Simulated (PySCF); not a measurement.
# C₄H₉As: a tour of settings, part 2 of 2

PySCF 2.14.0. Atoms count from 0.

## 5. J couplings: HSE06/6-311G**

Job settings and geometry (Å):

```
{"job": {"kind": "j", "xc": "HSE06", "basis": "6-311G**"}, "charge": 0, "multiplicity": 1}
C     -1.984345     0.352358    -0.614055
C     -0.695990     0.058569    -0.662424
C      0.176191    -0.128518     0.524352
C      1.037085    -1.384370     0.411106
As     1.380877     1.470945     0.751943
H     -2.506279     0.455294     0.324368
H     -2.571020     0.496659    -1.505427
H     -0.199136    -0.044390    -1.621407
H     -0.439874    -0.188015     1.429508
H      1.671790    -1.330592    -0.474706
H      1.680453    -1.487559     1.286941
H      0.415063    -2.275813     0.333231
H      0.285978     2.466922     0.499703
H      1.748529     1.538039    -0.705300
```

Method: HSE06/6-311G** indirect spin-spin coupling, non-relativistic, gas phase.

The program printed:

```text
coarse grid: 50304 points
cycle   1  E = -2393.1457235163  dE = -2.014e+00  |g| = 1.617e+00  |ddm| = 2.811e+00
cycle   2  E = -2393.1186945049  dE =  2.703e-02  |g| = 9.350e-01  |ddm| = 8.219e-01
cycle   3  E = -2393.1848972817  dE = -6.620e-02  |g| = 4.384e-01  |ddm| = 7.538e-01
cycle   4  E = -2393.2142681031  dE = -2.937e-02  |g| = 8.676e-02  |ddm| = 3.673e-01
cycle   5  E = -2393.2163361339  dE = -2.068e-03  |g| = 1.802e-02  |ddm| = 8.189e-02
cycle   6  E = -2393.2164059853  dE = -6.985e-05  |g| = 7.631e-03  |ddm| = 2.105e-02
cycle   7  E = -2393.2164209334  dE = -1.495e-05  |g| = 2.291e-03  |ddm| = 6.665e-03
cycle   8  E = -2393.2164225292  dE = -1.596e-06  |g| = 2.402e-04  |ddm| = 2.203e-03
final grid: 106256 points
cycle   9  E = -2393.2164303577  dE = -6.617e-08  |g| = 4.635e-04  |ddm| = 2.645e-03
cycle  10  E = -2393.2164303413  dE =  1.641e-08  |g| = 6.518e-04  |ddm| = 9.252e-04
cycle  11  E = -2393.2164304301  dE = -8.876e-08  |g| = 1.088e-04  |ddm| = 5.634e-04
cycle  12  E = -2393.2164304330  dE = -2.949e-09  |g| = 2.580e-05  |ddm| = 1.004e-04
cycle  13  E = -2393.2164304332  dE = -1.510e-10  |g| = 7.069e-06  |ddm| = 2.272e-05
converged SCF energy = -2393.2164304332

Indirect spin-spin couplings (Hz)
  i      j    bonds     total        FC       PSO       DSO        SD
  0 C    1 C    1     72.846    81.780    -9.114     0.180         -
  0 C    2 C    2      0.538     0.744    -0.212     0.006         -
  0 C    3 C    3      3.210     3.130     0.135    -0.054         -
  0 C    5 H    1    137.516   136.244     0.578     0.694         -
  0 C    6 H    1    142.088   140.859     0.591     0.638         -
  0 C    7 H    2      0.679     2.314    -1.192    -0.444         -
  0 C    8 H    3      5.481     5.710    -0.364     0.135         -
  0 C    9 H    4     -0.218    -0.209     0.249    -0.258         -
  0 C   10 H    4      0.841     0.876     0.293    -0.328         -
  0 C   11 H    4     -0.258    -0.243     0.071    -0.087         -
  0 C   12 H    4      0.188    -0.004    -0.095     0.287         -
  1 C    2 C    1     37.925    39.521    -1.913     0.317         -
  1 C    3 C    2     -1.050    -0.893    -0.202     0.045         -
  1 C    5 H    2     -2.238    -0.393    -1.434    -0.411         -
  1 C    6 H    2     -1.237     0.495    -1.279    -0.453         -
  1 C    7 H    1    136.370   135.157     0.152     1.061         -
  1 C    8 H    2     -3.305    -3.022    -0.358     0.074         -
  1 C    9 H    3      3.206     3.188    -0.146     0.164         -
  1 C   10 H    3      9.669     9.719     0.304    -0.355         -
  1 C   11 H    3      1.880     1.791    -0.045     0.135         -
  1 C   12 H    3      1.996     1.756    -0.146     0.386         -
  1 C   13 H    3      3.810     3.601    -0.179     0.388         -
  2 C    3 C    1     29.626    29.768    -0.420     0.277         -
  2 C    5 H    3      8.049     8.053    -0.185     0.181         -
  2 C    6 H    3     12.250    12.312     0.295    -0.357         -
  2 C    7 H    2      3.964     4.038    -0.126     0.052         -
  2 C    8 H    1    123.892   121.846     0.606     1.440         -
  2 C    9 H    2     -4.906    -5.129     0.098     0.126         -
  2 C   10 H    2     -3.816    -3.985     0.052     0.117         -
  2 C   11 H    2     -2.961    -3.144     0.127     0.056         -
  2 C   12 H    2     -1.584    -1.579     0.013    -0.019         -
  2 C   13 H    2     -2.181    -2.246     0.089    -0.024         -
  3 C    5 H    4     -1.266    -1.257     0.162    -0.172         -
  3 C    6 H    4     -0.978    -0.961     0.247    -0.263         -
  3 C    7 H    3      3.650     3.570    -0.045     0.125         -
  3 C    8 H    2     -3.167    -3.275     0.099     0.009         -
  3 C    9 H    1    113.514   111.554     1.117     0.843         -
  3 C   10 H    1    113.380   111.447     1.118     0.815         -
  3 C   11 H    1    117.838   115.999     1.079     0.760         -
  3 C   12 H    3      8.343     8.766     0.230    -0.653         -
  3 C   13 H    3      0.723     0.714     0.003     0.006         -
  5 H    6 H    2     -2.175    -2.055     3.238    -3.358         -
  5 H    7 H    3     13.703    14.518     2.252    -3.067         -
  5 H   10 H    5     -0.339    -0.225     0.748    -0.862         -
  5 H   11 H    5      0.173     0.179     0.267    -0.274         -
  5 H   12 H    5      0.639    -0.075    -0.384     1.098         -
  5 H   13 H    5     -0.460    -0.105     0.699    -1.054         -
  6 H    7 H    3      9.307     9.555     0.172    -0.421         -
  6 H    8 H    4     -0.531    -0.350     1.249    -1.431         -
  6 H   12 H    5      0.419    -0.012     0.254     0.177         -
  7 H    8 H    3      8.268     8.515     2.208    -2.456         -
  7 H    9 H    4      0.283    -0.261    -1.180     1.725         -
  7 H   12 H    4      0.205    -0.026     0.183     0.047         -
  7 H   13 H    4      1.006    -0.320    -1.225     2.550         -
  8 H    9 H    3     11.960    12.113     2.251    -2.403         -
  8 H   10 H    3      3.049     2.654     0.201     0.194         -
  8 H   11 H    3      4.032     3.762     0.274    -0.004         -
  8 H   12 H    3      1.153     1.102     0.045     0.005         -
  8 H   13 H    3      7.203     8.923     1.587    -3.307         -
  9 H   10 H    2    -12.420   -12.675     2.253    -1.998         -
  9 H   11 H    2    -12.413   -12.513     2.285    -2.185         -
  9 H   12 H    4     -1.438     0.012     0.957    -2.407         -
  9 H   13 H    4      0.706    -0.209    -0.942     1.857         -
 10 H   11 H    2    -12.668   -12.749     2.343    -2.262         -
 10 H   12 H    4     -1.350     0.471     1.136    -2.956         -
 10 H   13 H    4     -0.891    -0.314     0.561    -1.139         -
 11 H   12 H    4      2.715     3.503     1.153    -1.941         -
 11 H   13 H    4     -0.937    -0.734     0.965    -1.168         -
 12 H   13 H    2    -12.702   -12.528     0.261    -0.434         -
```

Wall time 32 s (1 thread of AMD EPYC 7R13, shared host); peak memory 0.86 GiB.

The basis is not made for couplings: without tight functions at the nuclei these values are rough.

This run: J(C0,H6) 142.1 Hz, J(C0,H5) 137.5 Hz, J(C1,H7) 136.4 Hz (means over like pairs).

## 6. NMR shieldings: PBE0/def2-TZVP

Same as in step 5 but for these lines:

```diff
@@ -1,2 +1,2 @@
-{"job": {"kind": "j", "xc": "HSE06", "basis": "6-311G**"}, "charge": 0, "multiplicity": 1}
+{"job": {"kind": "nmr", "xc": "PBE0", "basis": "def2-TZVP", "pop": true, "grid": 1}, "charge": 0, "multiplicity": 1}
 C     -1.984345     0.352358    -0.614055
```

Method: GIAO PBE0/def2-TZVP NMR shielding, non-relativistic, gas phase.

The program printed:

```text
final grid: 50304 points
cycle   1  E = -2393.2238613330  dE = -3.933e-01  |g| = 5.082e-01  |ddm| = 2.869e+00
cycle   2  E = -2393.2137859957  dE =  1.008e-02  |g| = 5.305e-01  |ddm| = 7.242e-01
cycle   3  E = -2393.2664108365  dE = -5.262e-02  |g| = 6.727e-02  |ddm| = 4.322e-01
cycle   4  E = -2393.2675581119  dE = -1.147e-03  |g| = 2.808e-02  |ddm| = 9.051e-02
cycle   5  E = -2393.2677312010  dE = -1.731e-04  |g| = 1.066e-02  |ddm| = 2.378e-02
cycle   6  E = -2393.2677608936  dE = -2.969e-05  |g| = 2.683e-03  |ddm| = 1.115e-02
cycle   7  E = -2393.2677625658  dE = -1.672e-06  |g| = 4.565e-04  |ddm| = 1.984e-03
cycle   8  E = -2393.2677626179  dE = -5.210e-08  |g| = 1.305e-04  |ddm| = 5.476e-04
cycle   9  E = -2393.2677626228  dE = -4.853e-09  |g| = 3.209e-05  |ddm| = 1.739e-04
cycle  10  E = -2393.2677626230  dE = -1.928e-10  |g| = 8.526e-06  |ddm| = 3.502e-05
converged SCF energy = -2393.2677626230

GIAO shielding tensors (ppm)
atom      isotropic    diamagn.    paramagn.     s11        s22        s33       span
  0 C       77.649     253.693    -176.044    -25.700     96.780    161.867    187.566
  1 C       31.588     256.687    -225.098    -95.925     48.499    142.190    238.115
  2 C      147.676     240.478     -92.801    139.898    143.756    159.375     19.477
  3 C      166.841     244.493     -77.652    155.049    157.942    187.532     32.482
  4 As    1578.505    2878.889   -1300.384   1279.701   1517.414   1938.399    658.699
  5 H       26.778      31.934      -5.157     23.187     25.894     31.251      8.064
  6 H       27.054      30.590      -3.537     24.338     25.749     31.075      6.738
  7 H       25.520      32.817      -7.297     21.319     25.823     29.420      8.101
  8 H       29.150      31.597      -2.448     26.181     27.612     33.656      7.475
  9 H       30.928      30.223       0.705     26.979     29.802     36.002      9.022
 10 H       30.426      29.519       0.907     25.891     28.784     36.604     10.713
 11 H       30.531      29.626       0.904     26.340     27.663     37.589     11.249
 12 H       28.650      30.118      -1.468     21.749     25.240     38.961     17.212
 13 H       28.703      30.401      -1.697     22.980     25.667     37.463     14.483
```

Wall time 18 s (1 thread of AMD EPYC 7R13, shared host); peak memory 0.87 GiB.

In short: δ C1 157.6, C0 111.6, C2 41.5, C3 22.4, H7 6.42, H5 5.17 ppm.

## 7. Run by run: spin-spin couplings

Couplings (Hz), each a mean over the pairs like the one named, with basis size and wall time:

```tsv
run	C0–H6	C1–H7	C0–H5	C2–H8	C3–H9	C0–C1	C1–C2	functions	time
KT3/aug-pcSseg-1 in chloroform	172.0	169.6	162.6	159.3	146.3	91.7	52.9	235	16 s
HSE06/6-311G**	142.1	136.4	137.5	123.9	114.9	72.8	37.9	170	32 s
```

## 8. Summary of results

What follows sums up all 2 parts.

```
                                                               quantity                                   value
                                13C shifts against TMS (PBE0/def2-TZVP)            157.6, 111.6, 41.5, 22.4 ppm
1H shifts against TMS (PBE0/def2-TZVP, means over atoms taken as alike)  6.43, 5.17, 4.89, 3.27, 2.79, 1.32 ppm
                                      shieldings of As (PBE0/def2-TZVP)                          As4 1578.5 ppm
                       largest coupling of the table (KT3/aug-pcSseg-1)                 1J(C,H) C0–H6, 172.0 Hz
                                        lowest singlet (PBE0/def2-SVPD)             5.84 eV (212 nm), f = 0.129
                               brightest single state of those computed             state 3, 6.44 eV, f = 0.283
                                                         lowest triplet                                 4.08 eV
                                range of J(C0,H6), mean over like pairs                       142.1 to 172.0 Hz
```

What this shows: Single values in the summary come from the first sound run of each kind (PBE0/def2-TZVP; KT3/aug-pcSseg-1; PBE0/def2-SVPD), which need not be the best level. At PBE0/def2-TZVP: Shielding is most anisotropic at As4 (span 659 ppm, paramagnetic term -1300 ppm). Of the pairs tabulated at KT3/aug-pcSseg-1, C0–H6 couples most strongly (172.0 Hz; Fermi contact 170.6 Hz). Couplings across rotatable bonds belong to this one conformer; where others are populated, the observed values are averages. The lowest singlet, at 5.84 eV, is HOMO→LUMO 0.78, HOMO→LUMO+1 0.15 and is bright; of the 3 states computed, the strongest absorption comes from state 3 at 6.44 eV (the last computed, so partners may be missing). The lowest triplet lies 1.76 eV below the lowest singlet. The coupling C0–H6, as a mean over pairs of its kind, runs from 142.1 Hz (HSE06/6-311G**) to 172.0 Hz (KT3/aug-pcSseg-1 in chloroform). Spin-orbit coupling is left out, which matters for shieldings and couplings at and beside the heavy atoms. Couplings from bases without tight functions are rough.
